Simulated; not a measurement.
# ThSO (PbFCl type): an atom of O hops into a vacancy, part 2 of 2

One O atom is taken out of a 2×1×1 supercell of ThSO (PbFCl type). How high is the barrier for its neighbour O3, 2.81 Å away, to move into the hole?

DFT PBE, scalar-relativistic, plane waves, PAW. The steps go on from the part before.

### 6 The output, continued: one O removed and a neighbour moved into its place, atoms relaxed

Output, continued:

```text
SCF iter   2: F=—  HF=-58268.308373 eV  |F-HF|=—  |Δ(HF+E_count)|=   4.21e-5  Δρ=6.42e-4  dr2=1.30e-3  ethr=3.58e-6  ⟨swp⟩=1.9  Hψ=919  notcnv=0  defer=61
SCF iter   3: F=—  HF=-58268.308294 eV  |F-HF|=—  |Δ(HF+E_count)|=   7.93e-5  Δρ=1.18e-4  dr2=5.08e-5  ethr=1.44e-6  ⟨swp⟩=2.0  Hψ=886  notcnv=0  defer=61
SCF iter   4: F=—  HF=-58268.308293 eV  |F-HF|=—  |Δ(HF+E_count)|=   7.88e-7  Δρ=9.87e-5  dr2=2.18e-5  ethr=5.64e-8  ⟨swp⟩=2.0  Hψ=1104  notcnv=0  defer=61
SCF iter   5: F=—  HF=-58268.308289 eV  |F-HF|=—  |Δ(HF+E_count)|=   3.78e-6  Δρ=2.43e-5  dr2=3.52e-6  ethr=2.42e-8  ⟨swp⟩=2.0  Hψ=1092  notcnv=0  defer=61
SCF iter   6: F=-58268.308288 eV  HF=-58268.308289 eV  |F-HF|=2.88e-7  |Δ(HF+E_count)|=   3.95e-7  Δρ=9.10e-6  dr2=4.91e-7  ethr=2.04e-9  ⟨swp⟩=15.6  Hψ=3261  notcnv=0
SCF 4 converged in 6 iterations: F = -58268.308288 eV  dr2 = 4.91e-7
relax step   4: F+E_penalty+E_count = -58268.30828840 eV  Δ(F+E_penalty+E_count) = -5.551e-3 eV  max|allowed force component| = 2.328e-2 eV/Å  Δτ_max = 0.0309 Å  (6 SCF iters, dr2 threshold 1.83e-6 eV, accepted)
iter 1 solved again at ethr=5.48e-10 eV; its pass at ethr=3.10e-3 eV (dr2=4.93e-7 eV) is discarded
SCF iter   1: F=—  HF=-58268.308309 eV  |F-HF|=—  |Δ(HF+E_count)|=         —  Δρ=9.23e-6  dr2=4.94e-7  ethr=5.48e-10  ⟨swp⟩=1.0  Hψ=1656  notcnv=0
preconditioner: auto → Kerker (q_TF=auto, 2.360 Å⁻¹)  [metal: Δε(μ)=0.033 eV  Ē_g=11.635 eV  σ=0.050 eV  W_gap=0.34  n_scr=42 (ndim 8)  ℏωp=22.9 eV  f_vac=0.000  D(μ)=3.93/eV (n_scr^D=16)]
SCF iter   2: F=—  HF=-58268.308289 eV  |F-HF|=—  |Δ(HF+E_count)|=   2.06e-5  Δρ=6.05e-6  dr2=3.10e-7  ethr=5.48e-10  ⟨swp⟩=2.2  Hψ=885  notcnv=0
SCF iter   3: F=-58268.308289 eV  HF=-58268.308289 eV  |F-HF|=7.51e-8  |Δ(HF+E_count)|=   1.78e-8  Δρ=5.67e-6  dr2=9.70e-8  ethr=1.11e-10  ⟨swp⟩=3.0  Hψ=2538  notcnv=0
SCF 5 converged in 3 iterations: F = -58268.308289 eV  dr2 = 9.70e-8
relax step   5: F+E_penalty+E_count = -58268.30828858 eV  Δ(F+E_penalty+E_count) = -1.772e-7 eV  max|allowed force component| = 2.320e-2 eV/Å  Δτ_max = 0.0000 Å  (3 SCF iters, accepted)
SCF converged after 3 iterations
Free energy (F): -58268.308289 eV
Harris-Foulkes:  -58268.308289 eV  (|F-HF|=7.51e-8)
Internal energy: -58268.303379 eV  (E = F + TS)
E sigma→0 (E₀):  -58268.305834 eV
Entropy (-TS):   -0.004909 eV (-0.446 meV/atom)
Fermi energy:    13.412659 eV
--- Per-component energies (eV) ---
  E_band       = 44.752781
  E_kinetic    = 1861.205510
  E_local      = -3087.177475  (includes V_loc(G=0)·N_el)
  E_nonlocal   = 889.140480
  E_hartree    = 1021.896215
  E_xc         = -2171.355491
  E_vxc        = -1350.031258  (∫ρ·V_xc dr)
  E_paw        = -51068.888807  (= ΣΔE_a)
  E_vpaw       = -312.183076  (= ΣTr[D̂ρ^β])
  E_aug_tail   = 0.007317  (compensation charges beyond the density's cutoff)
  E_ewald      = -5713.131130
  E_smearing   = -0.004909  (= −TS)
  E_closure    = -0.000000  (closes the sum)
  Σ components = -58268.308289   (vs F -58268.308289, Δ=0.00e0)
--- Forces (eV/Å), atoms counted from 1 ---
  atom   1  Th     0.00024499     0.00000000     0.02003026
  atom   2  Th    -0.00000000     0.00000000    -0.00270666
  atom   3  O     -0.01893135     0.00000000     0.01024566
  atom   4  O      0.01893135     0.00000000     0.01024566
  atom   5  S     -0.02319621     0.00000000    -0.00356319
  atom   6  S     -0.00000000     0.00000000    -0.01154186
  atom   7  Th    -0.00024499     0.00000000     0.02003026
  atom   8  Th    -0.00000000     0.00000000    -0.00969522
  atom   9  O     -0.00000000     0.00000000    -0.02118040
  atom  10  S      0.02319621     0.00000000    -0.00356319
  atom  11  S     -0.00000000     0.00000000    -0.00828740
  max |Σ_I F_I| component: 1.39e-5 eV/Å
--- Stress (GPa, compression-positive) ---
       -2.215404       0.000000      -0.000000
        0.000000      -2.165716       0.000000
       -0.000000       0.000000      -1.951973
  P = ⅓ Tr σ = -2.1110 GPa (-21.110 kbar)
--- Band table (eV; the first three rows and the last of 12) ---
  k-point 0: bands = ["-26.7326", "-26.6651", "-26.6571", "-26.5931", "-7.9513", "-7.5625", "-6.7729", "-4.8579", "-4.8387", "-4.7378", "-4.6611", "-4.4703", "-4.4526", "-4.4419", "-4.3545", "-4.2425", "-4.2297", "-3.3306", "-3.2431", "0.2101", "0.4002", "0.8201", "0.8262", "7.0284", "7.2407", "7.2767", "7.3765", "7.4721", "7.8502", "8.0941", "8.3058", "8.4200", "8.7202", "8.8526", "9.5630", "9.6042", "9.6485", "9.8556", "9.8829", "10.1941", "10.2637", "11.2501", "11.3102", "11.3990", "12.2380", "13.4965", "13.9590", "14.4526", "14.6096", "14.8282", "14.8955", "14.9307", "14.9567", "15.0885", "15.2012", "15.2196"]
  k-point 1: bands = ["-26.7305", "-26.6665", "-26.6571", "-26.5938", "-7.9431", "-7.5935", "-6.7802", "-4.7991", "-4.7204", "-4.6978", "-4.6228", "-4.6026", "-4.4700", "-4.4526", "-4.3797", "-4.3308", "-4.2514", "-3.4664", "-2.9909", "0.0229", "0.5275", "0.8948", "0.9483", "6.7939", "7.1943", "7.3618", "7.3853", "7.4206", "7.5313", "7.7442", "8.0892", "8.1533", "8.7667", "9.0548", "9.5709", "9.7315", "9.8584", "10.0216", "10.2158", "10.2528", "10.4725", "10.5427", "11.0169", "11.0234", "13.0184", "13.2227", "14.3312", "14.5721", "14.6586", "14.6969", "14.7945", "14.8906", "14.9229", "14.9826", "15.1743", "15.1777"]
  k-point 2: bands = ["-26.7105", "-26.6581", "-26.6437", "-26.5840", "-7.9870", "-7.6624", "-7.1652", "-5.0735", "-4.9106", "-4.8464", "-4.7921", "-4.7648", "-4.6137", "-4.5641", "-4.4639", "-4.3472", "-3.6442", "-2.9106", "-2.8800", "0.3382", "0.5198", "0.5256", "0.7297", "7.0917", "7.3324", "7.4064", "7.5292", "7.7068", "7.9655", "8.0708", "8.4695", "8.5088", "8.7014", "8.9059", "9.2609", "9.5548", "9.5674", "9.9426", "10.1823", "10.2392", "10.2567", "10.4562", "10.6192", "11.0308", "12.8739", "13.9425", "14.2996", "14.4890", "14.7550", "14.8355", "14.8584", "14.9976", "15.0078", "15.0267", "15.0778", "15.1242"]
  k-point 11: bands = ["-26.6828", "-26.6465", "-26.6388", "-26.5765", "-8.0333", "-7.6897", "-7.6584", "-5.1184", "-4.9306", "-4.8880", "-4.8754", "-4.7757", "-4.6991", "-4.6412", "-4.5860", "-4.5027", "-3.0245", "-2.9426", "-2.9423", "0.5961", "0.6456", "0.6565", "0.6676", "6.5334", "6.5888", "7.1047", "7.2146", "8.0541", "8.1976", "8.2755", "8.3944", "8.7367", "8.9229", "9.1467", "9.1717", "9.3573", "10.0413", "10.1276", "10.1807", "10.2217", "10.2669", "10.3494", "10.4151", "10.5154", "13.0729", "14.5289", "14.5889", "14.6921", "14.7935", "14.9175", "14.9201", "14.9435", "14.9804", "15.0279", "15.0502", "15.0732"]
--- Relaxed structure (5 steps of the walk, 4 accepted, 0 SCFs on fresh bases) ---
  F+E_penalty+E_count = -58268.30828858 eV   max|allowed force component| = 2.320e-2 eV/Å
  atoms:
    - { symbol: Th, position: [0.25305499606956616, 0.0, 0.20470799656218794] }
    - { symbol: Th, position: [-1.973191688263172e-18, 0.5, 0.7853904694435138] }
    - { symbol: O, position: [-0.24402733739204968, 0.5, 0.9995947247709689] }
    - { symbol: O, position: [0.24402733739204968, 0.5, 0.9995947247709689] }
    - { symbol: S, position: [0.2455385555067119, 0.0, 0.6462136971962936] }
    - { symbol: S, position: [-2.5050688092334755e-18, 0.5, 0.3434588279207779] }
    - { symbol: Th, position: [0.746945003930434, 0.0, 0.20470799656218794] }
    - { symbol: Th, position: [0.5, 0.5, 0.8033688468497205] }
    - { symbol: O, position: [0.5, 0.0, 1.0022046848480932] }
    - { symbol: S, position: [0.7544614444932882, 0.0, 0.6462136971962936] }
    - { symbol: S, position: [0.5, 0.5, 0.36454433387899443] }
```

It took 7.9 s on 8 threads of Arm Neoverse V2, shared host; peak memory 0.75 GiB.

Step by step:

```tsv
step	energy from step 1 (eV/cell)	largest force component (eV/Å)
1	0.0000	0.7980
2x	0.0631	1.4221
3	-0.1762	0.1713
4	-0.1818	0.0233
5	-0.1818	0.0232
```

Step 1 is the start. Step 5 solves the same geometry again. 1 step was tried and not accepted (marked x).

The atom that moved most is S6, by 0.13 Å.

### 7 Nudged elastic band

crystal.atoms is the relaxed first end and neb.final_atoms the relaxed second end.

File input.yaml:

```yaml
crystal:
  lattice:
    - [7.9562307608, 0.0, 0.0]
    - [0.0, 3.9781153804, 0.0]
    - [0.0, 0.0, 6.7866511853]
  atoms:
    - { symbol: Th, position: [0.25, 0.0, 0.1966311102] }
    - { symbol: Th, position: [0.003055023, 0.5, 0.7952920443] }
    - { symbol: O, position: [-0.0059726187, 0.0, 1.0004052945] }
    - { symbol: O, position: [0.25, 0.5, 0.9977952242] }
    - { symbol: S, position: [0.25, 0.0, 0.6354554453] }
    - { symbol: S, position: [-0.0044614444, 0.5, 0.3537861813] }
    - { symbol: Th, position: [0.75, 0.0, 0.2146097876] }
    - { symbol: Th, position: [0.496944977, 0.5, 0.7952920443] }
    - { symbol: O, position: [0.5059726187, 0.0, 1.0004052945] }
    - { symbol: S, position: [0.75, 0.0, 0.6565413926] }
    - { symbol: S, position: [0.5044614444, 0.5, 0.3537861813] }
basis:
  ecutwfc: 420
  ecutrho_ratio: 4
kpoints:
  mp_grid: { grid: [2, 4, 2] }
hamiltonian:
  xc: pbe
scf:
  occupations: { method: gaussian, width: 0.05 }
output:
  forces: true
  stress: false
  eigenvalues: true
neb:
  images: 3
  climbing: immediate
  f_tol: 0.08
  max_iterations: 30
  order_check: false
  final_atoms:
    - { symbol: Th, position: [0.25424952, 0.0, 0.20462694] }
    - { symbol: Th, position: [0.00119453, 0.5, 0.78530941] }
    - { symbol: O, position: [-0.24283281, 0.5, 0.99951367] }
    - { symbol: O, position: [0.24522187, 0.5, 0.99951367] }
    - { symbol: S, position: [0.24673308, 0.0, 0.64613264] }
    - { symbol: S, position: [0.00119453, 0.5, 0.34337777] }
    - { symbol: Th, position: [0.74813953, 0.0, 0.20462694] }
    - { symbol: Th, position: [0.50119453, 0.5, 0.80328779] }
    - { symbol: O, position: [0.50119453, 0.0, 1.00212363] }
    - { symbol: S, position: [0.75565597, 0.0, 0.64613264] }
    - { symbol: S, position: [0.50119453, 0.5, 0.36446328] }
```

Launch:

```
$ dft run input.yaml --threads 8 --pin off --max-ram 12288MiB --backend cpu --events-out ev --progress --plain --runs-dir out
```

The program printed, shortened:

```text
Warning: neb: disabling space-group detection — the band's intermediate images generally break the endpoint symmetry, so no spatial operation reduces the k-mesh or symmetrises the density, except that a semilocal band can use its path's symmetry ahead of convergence; time reversal is [...]
Warning: RAYON_NUM_THREADS=8 ignored (pool sized by the plan → 8); use --threads N
[...]
[... 5 set-up lines as earlier in the session ...]
[...]
parallel-image band execution: 3 concurrent image workers
NEB image 0
Crystal: 11 atoms, lattice volume = 214.803 Å³
Basis set: ecut = 420 eV, 4213 PW (Γ), exchange–correlation on 108×54×96 points (8 copies of the dense FFT grid, shifted against one another)
Bands: 56, of which v1, the nominal top of the filled ones, is band 45 counted from 1 (44 counted from 0)
Symmetry: 1 space group operations
k-points: 12 of 16 (time reversal used)
[...]
SCF iter   1: F=—  HF=-58268.303919 eV  |F-HF|=—  |Δ(HF+E_count)|=         —  Δρ=6.53e-3  dr2=1.02e-1  ethr=1.77e-3  ⟨swp⟩=6.4  Hψ=3024  notcnv=0
[...]
NEB image 4
[...]
NEB end point (image 0): max|allowed force component| = 2.313e-2 eV/Å (the criterion of neb.relax_end_points is 1.600e-2)
NEB end point (image 4): max|allowed force component| = 2.313e-2 eV/Å (the criterion of neb.relax_end_points is 1.600e-2)
NEB image 1
[...]
NEB image 2
[...]
NEB image 3
[...]
NEB iter   1: max|band force component| = 3.447e0 eV/Å  barrier→ = 2.8764 eV  barrier← = 2.8764 eV  CI = image 2  Δτ_max = 0.1971 Å  (45 SCF iters)
NEB image 1
[...]
NEB image 2
[...]
NEB image 3
[...]
SCF iter   1: F=—  HF=-58267.300063 eV  |F-HF|=—  |Δ(HF+E_count)|=         —  Δρ=1.96e-2  dr2=2.17e0  ethr=2.37e-3  ⟨swp⟩=1.2  Hψ=4555  notcnv=0
```

### 8 The log goes on: hop of O into the vacancy

Output, continued, shortened:

```text
SCF iter   2: F=—  HF=-58266.988436 eV  |F-HF|=—  |Δ(HF+E_count)|=   3.12e-1  Δρ=8.45e-3  dr2=1.67e-1  ethr=2.37e-3  ⟨swp⟩=4.2  Hψ=1922  notcnv=0  defer=53
[...]
NEB iter   2: max|band force component| = 1.716e0 eV/Å  barrier→ = 2.1751 eV  barrier← = 2.1751 eV  CI = image 2  Δτ_max = 0.1316 Å  (30 SCF iters)
[...]
NEB iter   4: max|band force component| = 1.995e-1 eV/Å  barrier→ = 2.0003 eV  barrier← = 2.0003 eV  CI = image 2  Δτ_max = 0.0169 Å  (22 SCF iters)
[...]
NEB iter   5: max|band force component| = 4.631e-2 eV/Å  barrier→ = 1.9892 eV  barrier← = 1.9892 eV  CI = image 2  Δτ_max = 0.0000 Å  (20 SCF iters)
SCF converged after 8 iterations
Free energy (F): -58266.319089 eV
[...]
E sigma→0 (E₀):  -58266.316539 eV
Entropy (-TS):   -0.005100 eV (-0.464 meV/atom)
Fermi energy:    13.787821 eV
[...]
--- Forces (eV/Å), atoms counted from 1 ---
[...]
    - [0.0, 0.0, 6.7866511853]
  atoms:
    - { symbol: Th, position: [0.2609320757709158, 0.006185007022402109, 0.20677469502781057] }
    - { symbol: Th, position: [0.0077718128321099655, 0.49030412794300116, 0.7594231379226426] }
    - { symbol: O, position: [-0.1244027936619897, 0.2499999123144282, 0.9999593598819154] }
    - { symbol: O, position: [0.24558723141491418, 0.5000057222874199, 0.9947152741599735] }
    - { symbol: S, position: [0.25526673522283133, 0.0011874488799445153, 0.6420654841056035] }
    - { symbol: S, position: [0.005834330783781434, 0.5220414104461446, 0.3467549198924015] }
    - { symbol: Th, position: [0.7434227348395754, 0.00969593764947084, 0.24049582805303932] }
    - { symbol: Th, position: [0.49026254600442354, 0.4938149667008415, 0.7931445612159059] }
    - { symbol: O, position: [0.5056072816361352, -5.758656560745836e-6, 1.0052035933578232] }
    - { symbol: S, position: [0.7453601591878196, -0.02204137180385907, 0.6531639158381001] }
    - { symbol: S, position: [0.4959277909694831, 0.49881259721676696, 0.35785342059478603] }
```

Wall time 39 s (8 threads of Arm Neoverse V2, shared host); peak memory 1.3 GiB.

### 9 Images and barrier

The 3 inner images lie between the fixed ends 0 and 4. Energy is taken from image 0, and the path length is the program's own coordinate along the band.

```tsv
image	path (Å)	energy (eV)	O3 x y z (Å)	band force (eV/Å)
0	0.000	0.0000	-0.05 0.00 6.79	-
1	0.688	1.0367	-0.51 0.49 6.78	0.046
2*	1.375	1.9892	-0.99 0.99 6.79	0.043
3	2.063	1.0367	-1.47 1.50 6.80	0.046
4	2.751	0.0000	-1.93 1.99 6.78	-
```

The star marks the climbing image.

image, energy (eV) and a bar:
```
        0      0.000 
        1      1.037 ################
        2      1.989 ##############################
        3      1.037 ################
        4      0.000
```

The top of the band by iteration:

```tsv
iteration	highest image above image 0 (eV)	largest band force (eV/Å)
1	2.8764	3.447
2	2.1751	1.716
3	2.0197	0.318
4	2.0003	0.199
5	1.9892	0.046
```

The band as a trajectory file:

```xyz
11
Lattice="7.956 0.000 0.000 0.000 3.978 0.000 0.000 0.000 6.787" Properties=species:S:1:pos:R:3 pbc="T T T" image=0 dE=0.0000
Th    1.989    0.000    1.334
Th    0.024    1.989    5.397
O    -0.048    0.000    6.789
O     1.989    1.989    6.772
S     1.989    0.000    4.313
S    -0.035    1.989    2.401
Th    5.967    0.000    1.456
Th    3.954    1.989    5.397
O     4.026    0.000    6.789
S     5.967    0.000    4.456
S     4.014    1.989    2.401
11
Lattice="7.956 0.000 0.000 0.000 3.978 0.000 0.000 0.000 6.787" Properties=species:S:1:pos:R:3 pbc="T T T" image=1 dE=1.0367
Th    2.048    0.016    1.365
Th    0.007    1.988    5.262
O    -0.513    0.489    6.777
O     1.971    1.996    6.766
S     2.014   -0.005    4.352
S     0.039    2.053    2.378
Th    5.929    0.043    1.548
Th    3.945    1.961    5.399
O     4.026   -0.012    6.815
S     5.938   -0.060    4.411
S     3.959    1.973    2.432
11
Lattice="7.956 0.000 0.000 0.000 3.978 0.000 0.000 0.000 6.787" Properties=species:S:1:pos:R:3 pbc="T T T" image=2 dE=1.9892
Th    2.076    0.025    1.403
Th    0.062    1.950    5.154
O    -0.990    0.995    6.786
O     1.954    1.989    6.751
S     2.031    0.005    4.357
S     0.046    2.077    2.353
Th    5.915    0.039    1.632
Th    3.901    1.964    5.383
O     4.023    0.000    6.822
S     5.930   -0.088    4.433
S     3.946    1.984    2.429
11
Lattice="7.956 0.000 0.000 0.000 3.978 0.000 0.000 0.000 6.787" Properties=species:S:1:pos:R:3 pbc="T T T" image=3 dE=1.0367
Th    2.032    0.028    1.387
Th    0.047    1.947    5.238
O    -1.467    1.500    6.796
O     1.950    2.001    6.758
S     2.018    0.016    4.354
S     0.039    2.049    2.375
Th    5.970    0.001    1.524
Th    3.929    1.973    5.421
O     4.005   -0.007    6.807
S     5.938   -0.064    4.408
S     3.962    1.994    2.434
11
Lattice="7.956 0.000 0.000 0.000 3.978 0.000 0.000 0.000 6.787" Properties=species:S:1:pos:R:3 pbc="T T T" image=4 dE=0.0000
Th    2.023    0.000    1.389
Th    0.010    1.989    5.330
O    -1.932    1.989    6.783
O     1.951    1.989    6.783
S     1.963    0.000    4.385
S     0.010    1.989    2.330
Th    5.952    0.000    1.389
Th    3.988    1.989    5.452
O     3.988    0.000    6.801
S     6.012    0.000    4.385
S     3.988    1.989    2.473
```

### 10 Results

The summary covers parts 1 to 2.

```
                    quantity                                       value
 relaxation of the first end  0.18 eV gained, farthest move 0.13 Å (S10)
relaxation of the second end   0.18 eV gained, farthest move 0.13 Å (S6)
            barrier forwards                                     1.99 eV
           barrier backwards                                     1.99 eV
second end relative to first                                    0.000 eV
               highest image                       2 of 0 to 4, climbing
             band iterations                                           5
```

What this shows: The top lies 1.99 eV above the first end, or 77 kT at room temperature, which at an assumed attempt frequency of 10^13 s⁻¹ means a rate near 10^-20 s⁻¹. The ends differ by 1 meV at most. The input switches the test of curvatures off, so the top was not shown to be a first-order saddle. The top still moved by 11 meV in the last iteration, which bounds the digits to trust. Removing the neutral atom closes the gap of 1.12 eV on this mesh: the electrons that it leaves behind partly fill a band of this small cell, spread out, as semilocal functionals without a U tend to leave them. In 11 atoms the vacancy feels its images, and neither cell size nor mesh was tested. The volume was held, and the relaxed vacancy cell stands at -2.1 GPa. The vacancy is neutral; charged ones, often the stable form in an ionic crystal, weren't run, and their barrier can differ. Spin–orbit coupling is left out, though the cell holds Th; in elements this heavy it can shift levels and gaps by tenths of an eV. The k-mesh is coarse, so small energy differences aren't converged.
